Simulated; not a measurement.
# C2H8BN (SMILES BN(C)C): BHLYP/cc-pVDZ

What is the electronic atomisation energy of C2H8BN at BHLYP/cc-pVDZ? 

The calculation is run with an electronic-structure code.

76 further runs of the same task are left out: 76 set aside as unsound or not needed. Runs told in other sessions of the task aren't counted.

### Step 1. Starting point

The species is C2H8BN (12 atoms), meant as a singlet with charge 0. SMILES: `BN(C)C`. The shape is that of a PBE0-D4/def2-TZVP optimisation.

Bond lengths: B1–N2 1.385 Å, N2–C3 1.445 Å, N2–C4 1.445 Å, B1–H5 1.198 Å, B1–H6 1.198 Å, C3–H7 1.096 Å, C3–H8 1.088 Å, C3–H9 1.096 Å, C4–H10 1.096 Å, C4–H11 1.088 Å, C4–H12 1.096 Å. Some angles: B1–N2–C3 123.4°, B1–N2–C4 123.4°, C3–N2–C4 113.1°, N2–B1–H5 118.9°, N2–B1–H6 118.9°, N2–C3–H7 110.9°, N2–C3–H8 109.9°, N2–C3–H9 110.9°, N2–C4–H10 110.9°, N2–C4–H11 109.9°.

### Step 2. The energy at BHLYP/cc-pVDZ

in.yaml

```yaml
basis:
  gaussian: {orbitals: cc-pVDZ}
crystal:
  periodic: [false, false, false]
  atoms:
    - symbol: B
      position_ang: [-0.114400, 1.570600, 0.019700]
    - symbol: "N"
      position_ang: [-0.008500, 0.190000, 0.004900]
    - symbol: C
      position_ang: [-0.578000, -0.663300, 1.022900]
    - symbol: C
      position_ang: [0.682700, -0.544600, -1.030100]
    - symbol: H
      position_ang: [0.389000, 2.200100, -0.866100]
    - symbol: H
      position_ang: [-0.706400, 2.097000, 0.918000]
    - symbol: H
      position_ang: [-1.301000, -1.362400, 0.586800]
    - symbol: H
      position_ang: [-1.083500, -0.057600, 1.772800]
    - symbol: H
      position_ang: [0.201000, -1.257500, 1.514800]
    - symbol: H
      position_ang: [0.002400, -1.239300, -1.536500]
    - symbol: H
      position_ang: [1.089600, 0.147000, -1.765500]
    - symbol: H
      position_ang: [1.504000, -1.135200, -0.607700]
accuracy: high
hamiltonian: {xc: {name: BHLYP}}
output: {orbitals: {seedname: orbitals}}
```

The run is started by

```console
$ dft run in.yaml --threads 1 --pin off --max-ram 3480MiB --events-out events.jsonl --progress --plain --runs-dir runs
```

Standard output:

```text
Warning: RAYON_NUM_THREADS=1 ignored (pool sized by the plan → 1); use --threads N
Functional definition: BHLYP
  name "BHLYP"
  parameter a = 0.5
  exchange = (1 - a)*b88_x + a*exact_x
  correlation = lyp_c
2404 factors; integrals over basis functions are off by at most 3.4e-9 eV
mean field evaluation 1: about -4365.5677 eV, gradient 3.7e1 eV
mean field evaluation 2: about -4366.0671 eV, gradient 3.5e1 eV
mean field evaluation 4: about -4368.8641 eV, gradient 1.4e0 eV
mean field evaluation 8: about -4368.8662 eV, gradient 6.2e-3 eV
mean field evaluation 16: about -4368.8662 eV, gradient 7.5e-7 eV
mean field -4368.86624914 eV, -160.5528733319 hartree, gradient 8.7e-8 eV, S^2 0.000000; 0 other end points of the search recorded, 0 dependent functions left out
reference -4368.86627794 eV, -160.5528743902 hartree; 16, 16 occupied and 80, 80 virtual orbitals, 2404 factors
Total energy: -4368.86627794 eV, -160.5528743902 hartree
```

It took 8.1 s on 1 thread of Arm Neoverse V1, shared host; peak memory 0.34 GiB.

### Step 3. The B atom, same level

job.yaml

```yaml
crystal:
  periodic: [false, false, false]
  atoms:
    - {symbol: B, position_ang: [0.000000, 0.000000, 0.000000]}
basis:
  gaussian: {orbitals: cc-pVDZ}
magnetization: {spin_polarized: true, initial_magnetization: 1}
hamiltonian: {xc: {name: BHLYP}}
accuracy: high
```

Run the same way, it converges to -24.65124 Eh (log not shown).

### Step 4. The C atom

input.yaml

```yaml
crystal:
  periodic: [false, false, false]
  atoms:
    - {symbol: C, position_ang: [0.000000, 0.000000, 0.000000]}
basis:
  gaussian: {orbitals: cc-pVDZ}
magnetization: {spin_polarized: true, initial_magnetization: 2}
hamiltonian: {xc: {name: BHLYP}}
accuracy: high
```

Run the same way, it converges to -37.84127 Eh (log not shown).

### Step 5. The H atom at the same level

run.yaml

```yaml
crystal:
  periodic: [false, false, false]
  atoms:
    - {symbol: H, position_ang: [0.000000, 0.000000, 0.000000]}
basis:
  gaussian: {orbitals: cc-pVDZ}
magnetization: {spin_polarized: true, initial_magnetization: 1}
hamiltonian: {xc: {name: BHLYP}}
accuracy: high
```

Run the same way, it converges to -0.49784 Eh (log not shown).

### Step 6. The N atom

run.yaml

```yaml
basis:
  gaussian:
    orbitals: cc-pVDZ
crystal:
  periodic: [false, false, false]
  atoms:
    - {symbol: "N", position_ang: [0.000000, 0.000000, 0.000000]}
magnetization:
  spin_polarized: true
  initial_magnetization: 3
hamiltonian:
  xc: {name: BHLYP}
accuracy: high
```

Run the same way, it converges to -54.57788 Eh (log not shown).

### Step 7. Results

Level: BHLYP/cc-pVDZ.

| quantity | value |
| --- | --- |
| molecule: total energy | -160.55287 Eh |
| molecule: HOMO energy | -8.47 eV |
| molecule: LUMO energy | 1.53 eV |
| molecule: HOMO–LUMO gap | 10.00 eV |
| B atom: total energy | -24.65124 Eh |
| B atom: ⟨S²⟩ | 0.754 |
| C atom: total energy | -37.84127 Eh |
| C atom: ⟨S²⟩ | 2.003 |
| H atom: total energy | -0.49784 Eh |
| H atom: ⟨S²⟩ | 0.750 |
| N atom: total energy | -54.57788 Eh |
| N atom: ⟨S²⟩ | 3.752 |
| electronic atomisation energy | 45.130 eV |

**Reading.** Taking the molecule apart into free atoms costs 45.13 eV (4354 kJ/mol), before zero-point energy and without spin-orbit coupling.
